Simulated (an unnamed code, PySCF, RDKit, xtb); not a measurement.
# PI3: a search for the lowest isomer, part 2 of 2

Task: start from the formula PI3, draw up candidate structures, narrow them down in stages, and characterise the one that lies lowest at 298.15 K.

xtb, the unnamed code and PySCF; isolated molecules. Earlier steps stand in the parts before.

## Step 14: Frequencies after a tight-binding relaxation (GFN2-xTB)

Contents of start.xyz:

```xyz
4
c438a
I     -1.736783    -0.617785    -1.683620
I      0.283159    -0.700853     1.668049
I      1.684743     1.263950    -1.413467
P     -0.435533     0.866270    -0.145515
```

On the command line:

```sh
$ xtb start.xyz --gfn 2 --ohess tight
```

Log, shortened:

```text
* xtb version 6.7.1
[...]
          :  # basis functions                  40          :
[...]
          :  # electrons                        26          :
[...]
          :  Hamiltonian                  GFN2-xTB          :
[...]
          :  net charge                          0          :
          :  unpaired electrons                  0          :
[...]
   *** convergence criteria satisfied after 13 iterations ***
[...]
   *** GEOMETRY OPTIMIZATION CONVERGED AFTER 6 ITERATIONS ***
[...]
   *** convergence criteria satisfied after 3 iterations ***
[...]
         ::                     SUMMARY                     ::
         :::::::::::::::::::::::::::::::::::::::::::::::::::::
         :: total energy             -14.043584092363 Eh    ::
         :: gradient norm              0.000056867418 Eh/a0 ::
         :: HOMO-LUMO gap              3.772096582221 eV    ::
         ::.................................................::
         :: SCC energy               -14.062106452711 Eh    ::
         :: -> isotropic ES            0.005277005274 Eh    ::
         :: -> anisotropic ES          0.005815664793 Eh    ::
         :: -> anisotropic XC         -0.008238813628 Eh    ::
         :: -> dispersion             -0.006963198922 Eh    ::
         :: repulsion energy           0.018522360347 Eh    ::
         :: add. restraining           0.000000000000 Eh    ::
         :: total charge               0.000000000000 e     ::
         :::::::::::::::::::::::::::::::::::::::::::::::::::::
[...]
        13        2.0000           -0.4404546             -11.9854 (HOMO)
        14                         -0.3018326              -8.2133 (LUMO)
[...]
     #   Z          covCN         q      C6AA      α(0)
     1  53          1.267    -0.014   372.971    33.338
     2  53          1.267    -0.014   372.970    33.338
     3  53          1.267    -0.014   372.971    33.338
     4  15          2.727     0.042   158.980    22.693
[...]
molecular dipole:
                 x           y           z       tot (Debye)
 q only:       -0.040       0.069       0.026
   full:       -0.453       0.781       0.292       2.412
molecular quadrupole (traceless):
[...]
          | TOTAL ENERGY              -14.043584092363 Eh   |
          | TOTAL ENTHALPY            -14.033386306580 Eh   |
          | TOTAL FREE ENERGY         -14.075380491421 Eh   |
          | GRADIENT NORM               0.000056896178 Eh/α |
[...]
```

## Step 15: Electronic excitations (TD-B3LYP/def2-SVPD)

An in-house driver calls PySCF's response routines at TD-B3LYP/def2-SVPD; it has no typed input.

Log:

```text
coarse grid: 30496 points
cycle   1  E = -1229.7651711224  dE = -9.015e+01  |g| = 5.200e+00  |ddm| = 1.617e+01
cycle   2  E = -1220.2909560199  dE =  9.474e+00  |g| = 6.904e+00  |ddm| = 2.037e+01
cycle   3  E = -1232.0560914272  dE = -1.177e+01  |g| = 2.270e+00  |ddm| = 1.633e+01
cycle   4  E = -1232.5206741393  dE = -4.646e-01  |g| = 2.540e+00  |ddm| = 5.499e+00
cycle   5  E = -1234.4303048894  dE = -1.910e+00  |g| = 8.618e-01  |ddm| = 2.463e+00
cycle   6  E = -1234.6694056923  dE = -2.391e-01  |g| = 3.447e-01  |ddm| = 1.110e+00
cycle   7  E = -1234.7095765466  dE = -4.017e-02  |g| = 8.136e-02  |ddm| = 5.176e-01
cycle   8  E = -1234.7120321335  dE = -2.456e-03  |g| = 1.220e-02  |ddm| = 1.065e-01
cycle   9  E = -1234.7120915689  dE = -5.944e-05  |g| = 1.883e-03  |ddm| = 2.494e-02
cycle  10  E = -1234.7120928685  dE = -1.300e-06  |g| = 3.359e-04  |ddm| = 3.807e-03
final grid: 54064 points
cycle  11  E = -1234.7121331246  dE =  1.524e-08  |g| = 4.396e-04  |ddm| = 1.317e-03
cycle  12  E = -1234.7121328810  dE =  2.436e-07  |g| = 9.164e-04  |ddm| = 1.689e-03
cycle  13  E = -1234.7121331956  dE = -3.145e-07  |g| = 9.712e-05  |ddm| = 1.227e-03
cycle  14  E = -1234.7121331988  dE = -3.182e-09  |g| = 2.490e-05  |ddm| = 1.988e-04
cycle  15  E = -1234.7121331990  dE = -2.501e-10  |g| = 3.096e-06  |ddm| = 4.686e-05
converged SCF energy = -1234.7121331990

Static polarisability (au): isotropic 146.066, principal 102.897 167.650 167.650

Singlet excitations
state   eV       nm        f      main configurations
  1   2.9506    420.2   0.00430   H->L 0.99
  2   2.9964    413.8   0.00000   H-1->L 1.00
  3   3.3164    373.9   0.01170   H-2->L 0.89
  4   3.3164    373.9   0.01170   H-3->L 0.89
  5   3.7787    328.1   0.00036   H-4->L 0.67, H-1->L+2 0.24
  6   3.7787    328.1   0.00036   H-5->L 0.67, H-1->L+1 0.24
  7   3.8818    319.4   0.00221   H-1->L+2 0.47, H->L+1 0.25, H-4->L 0.24
  8   3.8818    319.4   0.00220   H-1->L+1 0.47, H->L+2 0.25, H-5->L 0.24

Triplet excitations (Tamm-Dancoff, eV): 2.5027 2.7209 2.8565
```

The roots found:

```tsv
excited state	energy (eV)	strength
1	2.951	0.0043
2	2.996	0.0000
3	3.316	0.0117
4	3.316	0.0117
5	3.779	0.0004
6	3.779	0.0004
7	3.882	0.0022
8	3.882	0.0022
```

## Step 16: The cation at the same geometry (PBE0/def2-TZVPD)

Contents of input.yaml:

```yaml
crystal:
  periodic: [false, false, false]
  atoms:
    - symbol: I
      position_ang: [-1.736783, -0.617785, -1.683620]
    - symbol: I
      position_ang: [0.283159, -0.700853, 1.668049]
    - symbol: I
      position_ang: [1.684743, 1.263950, -1.413467]
    - symbol: P
      position_ang: [-0.435533, 0.866270, -0.145515]
basis:
  gaussian:
    orbitals: def2-TZVPD
total_charge: 1
magnetization:
  spin_polarized: true
  initial_magnetization: 1
hamiltonian:
  xc: {name: PBE0}
```

On the command line:

```sh
$ dft run input.yaml --threads 1 --pin off --max-ram 2610MiB --events-out events.jsonl --progress --plain --runs-dir runs
```

Log:

```text
Warning: RAYON_NUM_THREADS=1 ignored (pool sized by the plan → 1); use --threads N
[... 2 set-up lines as earlier in the session ...]
  parameter a = 0.25
  parameter kappa = 0.804
  parameter beta = 0.06672455060314922
  exchange = (1 - a)*pbe_x(kappa = kappa, mu = beta*pi^2/3) + a*exact_x
  correlation = pbe_c(beta = beta)
1669 factors; their error is unknown
mean field evaluation 1: about -33581.1947 eV, gradient 1.3e1 eV
mean field evaluation 2: about -33580.9430 eV, gradient 1.8e1 eV
mean field evaluation 4: about -33581.8786 eV, gradient 1.9e0 eV
mean field evaluation 8: about -33581.9009 eV, gradient 7.7e-2 eV
mean field evaluation 16: about -33582.6231 eV, gradient 3.1e-3 eV
mean field evaluation 32: about -33581.6323 eV, gradient 7.8e0 eV
mean field evaluation 64: about -33582.3807 eV, gradient 6.0e-1 eV
mean field -33582.62312282 eV, -1234.1386366440 hartree, gradient 2.8e-6 eV, S^2 0.767195; 10 other end points of the search recorded, 0 dependent functions left out
reference -33582.62315274 eV, -1234.1386377435 hartree; 45, 44 occupied and 175, 176 virtual orbitals, 1669 factors
Total energy: -33582.62315274 eV, -1234.1386377435 hartree
```

It took 3.9 min on 1 thread of Arm Neoverse V1, shared host; peak memory 0.83 GiB.

Difference from the parent: 9.05 eV.

## Step 17: The anion at the same geometry (PBE0/def2-TZVPD)

Contents of input.yaml:

```yaml
crystal:
  periodic: [false, false, false]
  atoms:
    - {symbol: I, position_ang: [-1.736783, -0.617785, -1.683620]}
    - {symbol: I, position_ang: [0.283159, -0.700853, 1.668049]}
    - {symbol: I, position_ang: [1.684743, 1.263950, -1.413467]}
    - {symbol: P, position_ang: [-0.435533, 0.866270, -0.145515]}
basis:
  gaussian: {orbitals: def2-TZVPD}
total_charge: -1
magnetization: {spin_polarized: true, initial_magnetization: 1}
hamiltonian: {xc: pbe0}
scf: {lower_state_search: "off"}
```

On the command line:

```sh
$ dft run input.yaml --threads 1 --pin off --max-ram 2610MiB --events-out events.jsonl --progress --plain --runs-dir runs
```

Log, shortened:

```text
Warning: RAYON_NUM_THREADS=1 ignored (pool sized by the plan → 1); use --threads N
[... 2 set-up lines as earlier in the session ...]
[...]
1669 factors; their error is unknown
[...]
mean field -33593.36903540 eV, -1234.5335416477 hartree, gradient 8.0e-6 eV, S^2 0.754183; 0 other end points of the search recorded, 0 dependent functions left out
reference -33593.36908799 eV, -1234.5335435801 hartree; 46, 45 occupied and 174, 175 virtual orbitals, 1669 factors
Total energy: -33593.36908799 eV, -1234.5335435801 hartree
Checks for a lower state left out: stability, starts, cluster_reference, orbital_swaps, neighbouring_geometries, increment
```

Run time: 23 s. Hardware: 1 thread of Arm Neoverse V1, shared host; peak memory 0.65 GiB.

Parent less the species with the added electron: 1.70 eV.

## Step 18: The triplet at the same geometry (PBE0/def2-TZVPD)

input.yaml, as its differences from that of step 17:

```diff
@@ -8,6 +8,8 @@
 basis:
-  gaussian: {orbitals: def2-TZVPD}
-total_charge: -1
-magnetization: {spin_polarized: true, initial_magnetization: 1}
-hamiltonian: {xc: pbe0}
-scf: {lower_state_search: "off"}
+  gaussian:
+    orbitals: def2-TZVPD
+hamiltonian:
+  xc: {name: PBE0}
+magnetization:
+  spin_polarized: true
+  initial_magnetization: 2
```

On the command line:

```sh
$ dft run input.yaml --threads 1 --pin off --max-ram 2610MiB --events-out events.jsonl --progress --plain --runs-dir runs
```

Log:

```text
Warning: RAYON_NUM_THREADS=1 ignored (pool sized by the plan → 1); use --threads N
[... 7 set-up lines as earlier in the session ...]
1669 factors; their error is unknown
mean field evaluation 1: about -33588.0332 eV, gradient 5.9e0 eV
mean field evaluation 2: about -33588.0627 eV, gradient 6.2e0 eV
mean field evaluation 4: about -33588.2942 eV, gradient 1.3e0 eV
mean field evaluation 8: about -33588.3027 eV, gradient 5.6e-2 eV
mean field evaluation 16: about -33589.0270 eV, gradient 5.0e-4 eV
mean field evaluation 32: about -33587.9936 eV, gradient 7.9e0 eV
mean field evaluation 64: about -33588.6497 eV, gradient 3.8e-5 eV
```

Wall time 5 min (1 thread of Arm Neoverse V1, shared host).

Time ran out before the run finished.

## Step 19: Outcome

This closing draws on all 2 parts.

| quantity | value |
| --- | --- |
| lowest structure found | IP(I)I, singlet, C3v |
| next finalist | [I][P][I][I] ‡, singlet, 35.5 kcal/mol higher in G |
| share at equilibrium, among the finalists | 100.0 % |
| funnel | 7 starts, 2 minima at GFN2-xTB, 4 screening runs, 3 relaxed, 3 ranked |
| harmonic wavenumbers, lowest and highest (B3LYP-D3(BJ)/def2-SVP) | 74 and 315 cm⁻¹ |
| rotational constants, same geometry | 0.01677, 0.00867 cm⁻¹ |
| dipole moment (PBE0/def2-TZVPD) | 0.09 D |
| HOMO energy (PBE0/def2-TZVPD) | -7.43 eV |
| LUMO energy (PBE0/def2-TZVPD) | -3.15 eV |
| HOMO–LUMO gap (PBE0/def2-TZVPD) | 4.28 eV |
| lowest excitation (TD-B3LYP/def2-SVPD) | 2.95 eV (f = 0.004) |
| lowest triplet excitation, same level, Tamm-Dancoff | 2.50 eV |
| vertical ionisation energy | 9.05 eV |
| vertical electron affinity | 1.70 eV |

What this shows: The lowest structure found is `IP(I)I`. The margin of 35.5 kcal/mol over the next finalist is beyond the usual error of the last level; it says nothing of structures that weren't ranked. B3LYP-D3(BJ)/def2-SVP, HF/def2-SVP and MP2/def2-SVP already put its bonding pattern lowest among the structures in one piece. Spin-orbit coupling, which matters for elements this heavy, is left out. The search is not exhaustive (a finite list of starts, one conformer a finalist), so a lower isomer can't be ruled out.

‡ marks the bonded skeleton alone, with all bonds drawn single: no Lewis structure was assigned that passes a check against the bond lengths.
